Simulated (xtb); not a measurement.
# C2H6AlFSi (SMILES [F][Al]1[CH2][CH]1[SiH3]), step by step

Wanted: a structure relaxation (singlet C2H6AlFSi, GFN1-xTB), then a geometry optimisation (doublet InH2O, GFN1-xTB), then a structure relaxation (doublet C2H8AlFInOSi, GFN1-xTB) of C2H6AlFSi and its partners. 

The results are computed with xtb 6.7.1.

## 1. Starting point

The species is C2H6AlFSi (11 atoms), meant as a singlet with charge 0. SMILES: `[F][Al]1[CH2][CH]1[SiH3]`. The shape comes from GFN2-xTB, which is rough for such elements, and wasn't checked as a minimum. The run starts from this shape.

Bond lengths: F1–Al2 1.651 Å, Al2–C3 1.937 Å, Al2–C4 1.948 Å, C4–Si5 1.888 Å, C3–H6 1.089 Å, C3–H7 1.087 Å, C4–H8 1.093 Å, Si5–H9 1.468 Å, Si5–H10 1.469 Å, Si5–H11 1.463 Å. Some angles: F1–Al2–C3 153.8°, F1–Al2–C4 155.4°, C3–Al2–C4 50.8°, Al2–C4–Si5 135.3°, Al2–C3–H6 119.4°, Al2–C3–H7 130.5°, Al2–C4–H8 113.0°, Si5–C4–H8 109.3°, C4–Si5–H9 110.0°, C4–Si5–H10 109.1°. A long bond or contact: C3–C4 1.667 Å.

## 2. A structure relaxation at GFN1-xTB (run 1)

Input file .CHRG:

```
0
```

Input file .UHF:

```
0
```

Input file mol.xyz:

```xyz
11
C2H6AlFSi
F     -1.23689000    -3.10851000     1.36655000
Al    -0.42833000    -1.73035000     0.95048000
C      0.53439000    -0.09526000     1.34058000
C      0.31867000    -0.41866000    -0.28033000
Si    -0.37125000     1.02228000    -1.28707000
H     -0.01991000     0.79496000     1.63325000
H      1.57883000     0.06523000     1.59752000
H      1.27755000    -0.72784000    -0.70306000
H      0.45928000     2.21603000    -1.08882000
H     -1.73272000     1.32191000    -0.82496000
H     -0.37962000     0.66021000    -2.70414000
```

Command:

```bash
$ xtb --opt tight --gfn 1 -- mol.xyz > out.txt 2> xtb.err
```

Log:

```text
* xtb version 6.7.1
[...]
          :  # basis functions                  44          :
[...]
          :  # electrons                        28          :
[...]
          :  Hamiltonian                  GFN1-xTB          :
[...]
          :  net charge                          0          :
          :  unpaired electrons                  0          :
[...]
   *** convergence criteria satisfied after 10 iterations ***
[...]
   *** GEOMETRY OPTIMIZATION CONVERGED AFTER 20 ITERATIONS ***
[...]
   *** convergence criteria satisfied after 3 iterations ***
[...]
         ::                     SUMMARY                     ::
         :::::::::::::::::::::::::::::::::::::::::::::::::::::
         :: total energy             -15.705509149055 Eh    ::
         :: gradient norm              0.000156964328 Eh/a0 ::
         :: HOMO-LUMO gap              1.916320101519 eV    ::
         ::.................................................::
         :: SCC energy               -15.822088468414 Eh    ::
         :: -> electrostatic           0.029318292957 Eh    ::
         :: repulsion energy           0.120200969830 Eh    ::
         :: dispersion energy         -0.003621650472 Eh    ::
         :: halogen bond corr.         0.000000000000 Eh    ::
         :: add. restraining           0.000000000000 Eh    ::
         :: total charge               0.000000000000 e     ::
         :::::::::::::::::::::::::::::::::::::::::::::::::::::
[...]
        14        2.0000           -0.3787834             -10.3072 (HOMO)
        15                         -0.3083600              -8.3909 (LUMO)
[...]
          | TOTAL ENERGY              -15.705509149055 Eh   |
          | GRADIENT NORM               0.000156964328 Eh/α |
          | HOMO-LUMO GAP               1.916320101519 eV   |
           -------------------------------------------------
[...]
```

Standard error:

```text
normal termination of xtb
```

Run time: 0.23 s. Hardware: 1 thread of Intel Xeon 6975P-C (Granite Rapids), shared host.

Steps, from the record of the run:

```csv
step,energy from the first frame kept (eV)
0,0.0000
1,-0.0513
2,-0.0674
3,-0.0701
4,-0.0719
5,-0.0724
6,-0.0726
7,-0.0728
8,-0.0730
9,-0.0732
10,-0.0733
11,-0.0733
12,-0.0733
13,-0.0734
14,-0.0734
15,-0.0735
16,-0.0735
17,-0.0736
18,-0.0736
19,-0.0736
```

After the run. Bond lengths: F1–Al2 1.643 Å, Al2–C3 1.924 Å, Al2–C4 1.959 Å, C4–Si5 1.851 Å, C3–H6 1.095 Å, C3–H7 1.093 Å, C4–H8 1.102 Å, Si5–H9 1.459 Å, Si5–H10 1.464 Å, Si5–H11 1.457 Å. Some angles: F1–Al2–C3 152.2°, F1–Al2–C4 154.1°, C3–Al2–C4 52.8°, Al2–C4–Si5 127.9°, Al2–C3–H6 123.0°, Al2–C3–H7 127.1°, Al2–C4–H8 108.8°, Si5–C4–H8 118.1°, C4–Si5–H9 112.6°, C4–Si5–H10 110.7°. A long bond or contact: C3–C4 1.726 Å.

## 3. InH2O: a structure relaxation at GFN1-xTB (run 2)

Input file input.xyz:

```xyz
4
start
O     -1.71645000    -0.04390000    -0.30710000
In     0.07167000    -0.19870000     0.11721000
H      1.31647000    -1.12136000     0.83737000
H      0.32831000     1.36396000    -0.64748000
```

Command:

```bash
$ xtb input.xyz -u 1 --opt tight --gfn 1 -P 1 | tee out.txt
```

Log:

```text
* xtb version 6.7.1
[...]
          :  # basis functions                  18          :
[...]
          :  # electrons                        11          :
[...]
          :  Hamiltonian                  GFN1-xTB          :
[...]
          :  net charge                          0          :
          :  unpaired electrons                  1          :
[...]
   *** convergence criteria satisfied after 10 iterations ***
[...]
   *** GEOMETRY OPTIMIZATION CONVERGED AFTER 12 ITERATIONS ***
[...]
   *** convergence criteria satisfied after 3 iterations ***
[...]
         ::                     SUMMARY                     ::
         :::::::::::::::::::::::::::::::::::::::::::::::::::::
         :: total energy              -7.168545132987 Eh    ::
         :: gradient norm              0.000023049991 Eh/a0 ::
         :: HOMO-LUMO gap              6.781167393510 eV    ::
         ::.................................................::
         :: SCC energy                -7.188293932888 Eh    ::
         :: -> electrostatic           0.056962711731 Eh    ::
         :: repulsion energy           0.020295182210 Eh    ::
         :: dispersion energy         -0.000546382310 Eh    ::
         :: halogen bond corr.         0.000000000000 Eh    ::
         :: add. restraining           0.000000000000 Eh    ::
         :: total charge               0.000000000000 e     ::
         :::::::::::::::::::::::::::::::::::::::::::::::::::::
[...]
         6        1.0002           -0.4266619             -11.6101 (HOMO)
         7                         -0.1774586              -4.8289 (LUMO)
[...]
     #   Z sym  total        # sym  WBO       # sym  WBO       # sym  WBO
 ---------------------------------------------------------------------------
     1   8 O    1.556 --     2 In   1.114     3 H    0.221     4 H    0.221
     2  49 In   2.504 --     1 O    1.114     4 H    0.695     3 H    0.695
     3   1 H    0.995 --     2 In   0.695     1 O    0.221
     4   1 H    0.995 --     2 In   0.695     1 O    0.221
 ---------------------------------------------------------------------------
[...]
          | TOTAL ENERGY               -7.168545132987 Eh   |
          | GRADIENT NORM               0.000023049991 Eh/α |
          | HOMO-LUMO GAP               6.781167393510 eV   |
           -------------------------------------------------
[...]
```

Standard error:

```text
normal termination of xtb
```

Run time: 0.061 s. Hardware: 1 thread of Intel Xeon 6975P-C (Granite Rapids), shared host.

Steps, from the record of the run:

```csv
step,energy from the first frame kept (eV)
0,0.0000
1,-0.1326
2,-0.1679
3,-0.1733
4,-0.1786
5,-0.1854
6,-0.1867
7,-0.1867
8,-0.1868
9,-0.1867
10,-0.1868
11,-0.1868
```

After the run. Bond lengths: O1–In2 1.917 Å, In2–H3 1.674 Å, In2–H4 1.674 Å. Angles: O1–In2–H3 113.8°, O1–In2–H4 113.8°, H3–In2–H4 132.5°.

## 4. C2H8AlFInOSi: a geometry optimisation at GFN1-xTB (run 3)

Input file xcontrol:

```
$chrg 0
$spin 1
$end
```

mol.xyz, as its differences from that of step 2:

```diff
@@ -1,3 +1,3 @@
-11
-C2H6AlFSi
+15
+start
 F     -1.23689000    -3.10851000     1.36655000
@@ -13 +13,5 @@
 H     -0.37962000     0.66021000    -2.70414000
+O      6.86316000    -1.08297000     0.28380000
+In     5.04456000    -1.30896000     0.07646000
+H      3.48474000    -0.61192000     0.10019000
+H      5.35474000    -3.00291000    -0.27965000
```

Command:

```bash
$ xtb --gfn 1 -o tight -I xcontrol -- mol.xyz > run.log
```

Log:

```text
* xtb version 6.7.1
[...]
          :  # basis functions                  62          :
[...]
          :  # electrons                        39          :
[...]
          :  Hamiltonian                  GFN1-xTB          :
[...]
          :  net charge                          0          :
          :  unpaired electrons                  1          :
[...]
   *** convergence criteria satisfied after 21 iterations ***
[...]
   *** GEOMETRY OPTIMIZATION CONVERGED AFTER 98 ITERATIONS ***
[...]
   *** convergence criteria satisfied after 3 iterations ***
[...]
         ::                     SUMMARY                     ::
         :::::::::::::::::::::::::::::::::::::::::::::::::::::
         :: total energy             -23.140421238871 Eh    ::
         :: gradient norm              0.000326752012 Eh/a0 ::
         :: HOMO-LUMO gap              3.042222265690 eV    ::
         ::.................................................::
         :: SCC energy               -23.286914859228 Eh    ::
         :: -> electrostatic           0.086374372559 Eh    ::
         :: repulsion energy           0.152754807986 Eh    ::
         :: dispersion energy         -0.006261187629 Eh    ::
         :: halogen bond corr.         0.000000000000 Eh    ::
         :: add. restraining           0.000000000000 Eh    ::
         :: total charge              -0.000000000000 e     ::
         :::::::::::::::::::::::::::::::::::::::::::::::::::::
[...]
        20        1.0000           -0.3629310              -9.8759 (HOMO)
        21                         -0.2511314              -6.8336 (LUMO)
[...]
          | TOTAL ENERGY              -23.140421238871 Eh   |
          | GRADIENT NORM               0.000326752012 Eh/α |
          | HOMO-LUMO GAP               3.042222265690 eV   |
           -------------------------------------------------
[...]
```

Standard error:

```text
normal termination of xtb
```

It also wrote xtbopt.xyz:

```text
15
 energy: -23.140421238871 gnorm: 0.000326752012 xtb: 6.7.1
F           -0.24199146874739       -0.94867965174701        0.40275901512040
Al           1.24073768076718       -1.23345009590449        1.51385623053639
C            1.61100008343793        1.24852140960218        1.21261445588810
C            1.33248373999494        1.03506088939874       -0.09314656280689
Si          -0.39461057793852        0.61445634440116       -0.81845168134110
H            0.81857076138856        1.37777783380514        1.94946394307538
H            2.60631207501476        1.50871191989308        1.57162537482150
H            2.19744444718947        1.08583155466402       -0.76434677829735
H           -0.45674306735503        1.80741336419552       -1.71458574795149
H           -1.56079383761661        0.88468516224972        0.00232394029890
H           -0.41825853926290       -0.42423840360856       -1.83125742672391
O            2.38238607762801       -2.21355882171185        0.69379254662895
In           3.62795586518046       -3.36521788818439       -0.43523859228288
H            3.52993181792705       -4.98066517232049        0.01076604295249
H            4.47277494239436       -2.40340844473355       -1.51937475992000
```

It took 2 s on 1 thread of Intel Xeon 6975P-C (Granite Rapids), shared host.

The path in brief:

```csv
step,energy from the first frame kept (eV)
0,0.0000
4,-0.3754
8,-0.4126
12,-0.4780
16,-1.1981
20,-2.5952
24,-3.3474
28,-3.5075
32,-3.6170
36,-3.7554
40,-3.8602
44,-5.0194
48,-6.3323
52,-6.9037
56,-7.0810
60,-7.1342
64,-7.1451
68,-7.1549
72,-7.1640
76,-7.1778
80,-7.1832
84,-7.1859
88,-7.1869
92,-7.1873
96,-7.1874
97,-7.1875
```

After the run. Bond lengths: F1–Al2 1.875 Å, C3–C4 1.352 Å, F1–Si5 1.989 Å, C4–Si5 1.920 Å, Al2–O12 1.714 Å, O12–In13 2.038 Å, C3–H6 1.090 Å, C3–H7 1.090 Å, C4–H8 1.096 Å, Si5–H9 1.493 Å, Si5–H10 1.451 Å, Si5–H11 1.451 Å, In13–H14 1.679 Å, In13–H15 1.678 Å. Some angles: F1–Al2–O12 109.3°, Al2–F1–Si5 122.9°, C3–C4–Si5 125.8°, F1–Si5–C4 82.6°, Al2–O12–In13 174.6°, C3–C4–H8 114.9°, Si5–C4–H8 119.3°, C4–C3–H6 121.5°, C4–C3–H7 123.0°, F1–Si5–H9 177.7°.

## 5. What came out

```
                                 quantity          value
 run 1, GFN1-xTB: total energy at the end   -15.70551 Eh
           run 1, GFN1-xTB: dipole moment         1.25 D
             run 1, GFN1-xTB: HOMO energy      -10.31 eV
             run 1, GFN1-xTB: LUMO energy       -8.39 eV
           run 1, GFN1-xTB: HOMO–LUMO gap        1.92 eV
       run 1, GFN1-xTB: dispersion energy   -9.51 kJ/mol
           InH2O: total energy at the end    -7.16855 Eh
                     InH2O: dipole moment         5.71 D
       InH2O: HOMO energy (partly filled)      -11.61 eV
                       InH2O: LUMO energy       -4.83 eV
                 InH2O: dispersion energy   -1.43 kJ/mol
    C2H8AlFInOSi: total energy at the end   -23.14042 Eh
              C2H8AlFInOSi: dipole moment         6.91 D
C2H8AlFInOSi: HOMO energy (partly filled)       -9.88 eV
                C2H8AlFInOSi: LUMO energy       -6.83 eV
          C2H8AlFInOSi: dispersion energy  -16.44 kJ/mol
```

In words: The optimisation (run 1, GFN1-xTB) took 20 steps and changed the energy by -0.074 eV. The optimisation (InH2O) took 12 steps and changed the energy by -0.187 eV. Mulliken charges (InH2O) run from -0.51 on O1 to +0.49 on In2. The optimisation (C2H8AlFInOSi) took 98 steps and changed the energy by -7.187 eV. Bonds broke or formed on the way.
